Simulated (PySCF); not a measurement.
# How the numerical set-up moves the result for K

Aim: see how much the energy and properties of K depend on the numerical set-up.

The runs use PySCF 2.14.0; each script names its method and basis.

1 further run of the same task is left out (it didn't finish).

## (1) The atom

K: 1 atom, charge 0, spin multiplicity 2.

## (2) The base run

Contents of input.py:

```python
from pyscf import gto, scf, mp

mol = gto.M(
    atom='K 0 0 0',
    basis='jorge-dzp',
    charge=0,
    spin=1,
    verbose=3,
)
mf = scf.UHF(mol)
mf.kernel()
mp.MP2(mf, frozen=5).kernel()
mf.dip_moment()
print('orbital energies (hartree):', [e[max(0, n-3):n+3].round(4) for e, n in zip(mf.mo_energy, mol.nelec)])
```

Command:

```sh
$ OMP_NUM_THREADS=1 python input.py
```

The log of this run is left out.

It gives: E(SCF) = -599.150110 Eh, E(MP2) − E(SCF) = -0.03439 Eh, ⟨S²⟩ = 0.750.

## (3) 6-311g**

Run 1 changes basis set: jorge-dzp → 6-311g**.

input.py, as its differences from that of step 2:

```diff
@@ -4,3 +4,3 @@
     atom='K 0 0 0',
-    basis='jorge-dzp',
+    basis='6-311g**',
     charge=0,
```

Command:

```sh
$ OMP_NUM_THREADS=1 python input.py
```

The log of the run:

```text
WARN: HOMO -0.0621252792064912 >= LUMO -0.0621252792064912

converged SCF energy = -599.149001323945  <S^2> = 0.75018569  2S+1 = 2.0001857
E(UMP2) = -599.31627742451  E_corr = -0.167276100564557
E(SCS-UMP2) = -599.308694797743  E_corr = -0.159693473797274
Dipole moment(X, Y, Z, Debye): -0.00000, -0.00000,  0.00000
orbital energies (hartree): [array([-0.9545, -0.9545, -0.1475,  0.0148,  0.0148,  0.0148]), array([-0.9527, -0.9527, -0.9527,  0.0125,  0.0334,  0.0334])]
```

Wall time 0.84 s (1 thread of AMD EPYC 7R13, shared host).

Result: E(SCF) = -599.149001 Eh (+0.0302 eV from the base), E(MP2) − E(SCF) = -0.16728 Eh, ⟨S²⟩ = 0.750.

## (4) Density fitting auto

Run 2 changes density fitting: none → auto.

input.py, as its differences from that of step 2:

```diff
@@ -10,2 +10,3 @@
 mf = scf.UHF(mol)
+mf = mf.density_fit()
 mf.kernel()
```

Command:

```sh
$ OMP_NUM_THREADS=1 python input.py
```

The log of the run:

```text
WARN: Even tempered Gaussians are generated as DF auxbasis for  K

WARN: HOMO -0.0615344599224557 >= LUMO -0.0615344599224557

converged SCF energy = -599.150110683092  <S^2> = 0.75017362  2S+1 = 2.0001736
E(DFUMP2) = -599.184501039432  E_corr = -0.0343903563394963
E(SCS-DFUMP2) = -599.183554712459  E_corr = -0.033444029367403
Dipole moment(X, Y, Z, Debye): -0.00000, -0.00000,  0.00000
orbital energies (hartree): [array([-0.9578, -0.9578, -0.1468,  0.0544,  0.0544,  0.0544]), array([-0.9552, -0.9552, -0.9552,  0.0113,  0.0935,  0.0935])]
```

Wall time 0.78 s (1 thread of AMD EPYC 7R13, shared host).

Result: E(SCF) = -599.150111 Eh (no change), E(MP2) − E(SCF) = -0.03439 Eh, ⟨S²⟩ = 0.750.

## (5) Cc-pvdz-dk (X2C on)

Run 3 changes basis set: jorge-dzp → cc-pvdz-dk; spin-free X2C: off → on.

input.py, as its differences from that of step 2:

```diff
@@ -4,3 +4,3 @@
     atom='K 0 0 0',
-    basis='jorge-dzp',
+    basis='cc-pvdz-dk',
     charge=0,
@@ -10,2 +10,3 @@
 mf = scf.UHF(mol)
+mf = mf.sfx2c1e()
 mf.kernel()
```

Command:

```sh
$ OMP_NUM_THREADS=1 python input.py
```

The log of the run:

```text
WARN: HOMO -0.0625374798313616 >= LUMO -0.0625374798313616

converged SCF energy = -601.450999844683  <S^2> = 0.75017103  2S+1 = 2.000171
E(UMP2) = -601.457931070069  E_corr = -0.00693122538641637
E(SCS-UMP2) = -601.457267205127  E_corr = -0.00626736044413682
Dipole moment(X, Y, Z, Debye):  0.00000,  0.00000, -0.00000
orbital energies (hartree): [array([-0.9534, -0.9534, -0.148 ,  0.0148,  0.0148,  0.0148]), array([-0.9512, -0.9512, -0.9512,  0.0132,  0.0329,  0.0329])]
```

It took 1 s on 1 thread of AMD EPYC 7R13, shared host.

This run: E(SCF) = -601.451000 Eh, E(MP2) − E(SCF) = -0.00693 Eh, ⟨S²⟩ = 0.750.

## (6) X2c-svpall (X2C on)

Run 4 changes basis set: jorge-dzp → x2c-svpall; spin-free X2C: off → on.

input.py, as its differences from that of step 2:

```diff
@@ -4,3 +4,3 @@
     atom='K 0 0 0',
-    basis='jorge-dzp',
+    basis='x2c-svpall',
     charge=0,
@@ -10,2 +10,3 @@
 mf = scf.UHF(mol)
+mf = mf.sfx2c1e()
 mf.kernel()
```

Command:

```sh
$ OMP_NUM_THREADS=1 python input.py
```

The log of the run:

```text
WARN: HOMO -0.0624849872830495 >= LUMO -0.0624849872830495

converged SCF energy = -601.362009775395  <S^2> = 0.75016402  2S+1 = 2.000164
E(UMP2) = -601.408139874103  E_corr = -0.0461300987071891
E(SCS-UMP2) = -601.404677045489  E_corr = -0.0426672700938153
Dipole moment(X, Y, Z, Debye):  0.00000, -0.00000,  0.00000
orbital energies (hartree): [array([-0.9559, -0.9559, -0.1471,  0.0477,  0.0493,  0.0493]), array([-0.9534, -0.9534, -0.9534,  0.0088,  0.0765,  0.0882])]
```

It took 0.91 s on 1 thread of AMD EPYC 7R13, shared host.

Result: E(SCF) = -601.362010 Eh, E(MP2) − E(SCF) = -0.04613 Eh, ⟨S²⟩ = 0.750.

## (7) Spin-free X2C on

Run 5 changes spin-free X2C: off → on.

input.py, as its differences from that of step 2:

```diff
@@ -10,2 +10,3 @@
 mf = scf.UHF(mol)
+mf = mf.sfx2c1e()
 mf.kernel()
```

Command:

```sh
$ OMP_NUM_THREADS=1 python input.py
```

The log of the run:

```text
WARN: HOMO -0.0621722350308289 >= LUMO -0.0621722350308289

converged SCF energy = -601.293168958445  <S^2> = 0.75017904  2S+1 = 2.000179
E(UMP2) = -601.327813660744  E_corr = -0.0346447022989179
E(SCS-UMP2) = -601.326853429706  E_corr = -0.0336844712604294
Dipole moment(X, Y, Z, Debye): -0.00000,  0.00000,  0.00000
orbital energies (hartree): [array([-0.9572, -0.9572, -0.1474,  0.0546,  0.0546,  0.0546]), array([-0.9547, -0.9547, -0.9547,  0.0113,  0.0939,  0.0939])]
```

It took 0.88 s on 1 thread of AMD EPYC 7R13, shared host.

Result: E(SCF) = -601.293169 Eh (-58.3156 eV from the base), E(MP2) − E(SCF) = -0.03464 Eh, ⟨S²⟩ = 0.750.

## (8) All runs together

```tsv
run	E(SCF) (hartree)	from base (eV)	gap, α spin (eV)	functions	after the SCF
base	-599.150110	0	5.47	31	MP2 correlation -0.936 eV, core frozen
6-311g**	-599.149001	+0.0302	4.42	39	MP2 correlation -4.552 eV, core frozen
density fitting auto	-599.150111	0.0000	5.47	31	MP2 correlation -0.936 eV, core frozen
cc-pvdz-dk (X2C on)	-601.451000	not comparable	4.43	27	MP2 correlation -0.189 eV, core frozen
x2c-svpall (X2C on)	-601.362010	not comparable	5.30	24	MP2 correlation -1.255 eV, core frozen
spin-free X2C on	-601.293169	-58.3156	5.50	31	MP2 correlation -0.943 eV, core frozen
```

Wall time on 1 thread of AMD EPYC 7R13, shared host, start-up included: base 1.1 s; 6-311g** 0.84 s; density fitting auto 0.78 s; cc-pvdz-dk (X2C on) 1 s; x2c-svpall (X2C on) 0.91 s; spin-free X2C on 0.88 s.

**Reading.** The SCF energy stays the same, to the digits that matter, with density fitting auto. The largest comparable shift of the SCF energy, -58.316 eV, comes with the run “spin-free X2C on”. 6-311g** (39 functions) gives an energy 0.03 eV higher than jorge-dzp (31); size alone doesn't order basis sets of different families. Scalar relativity lowers the total energy by 58.32 eV, nearly all of it in the inner shells; a basis contracted without relativity catches only part of it.
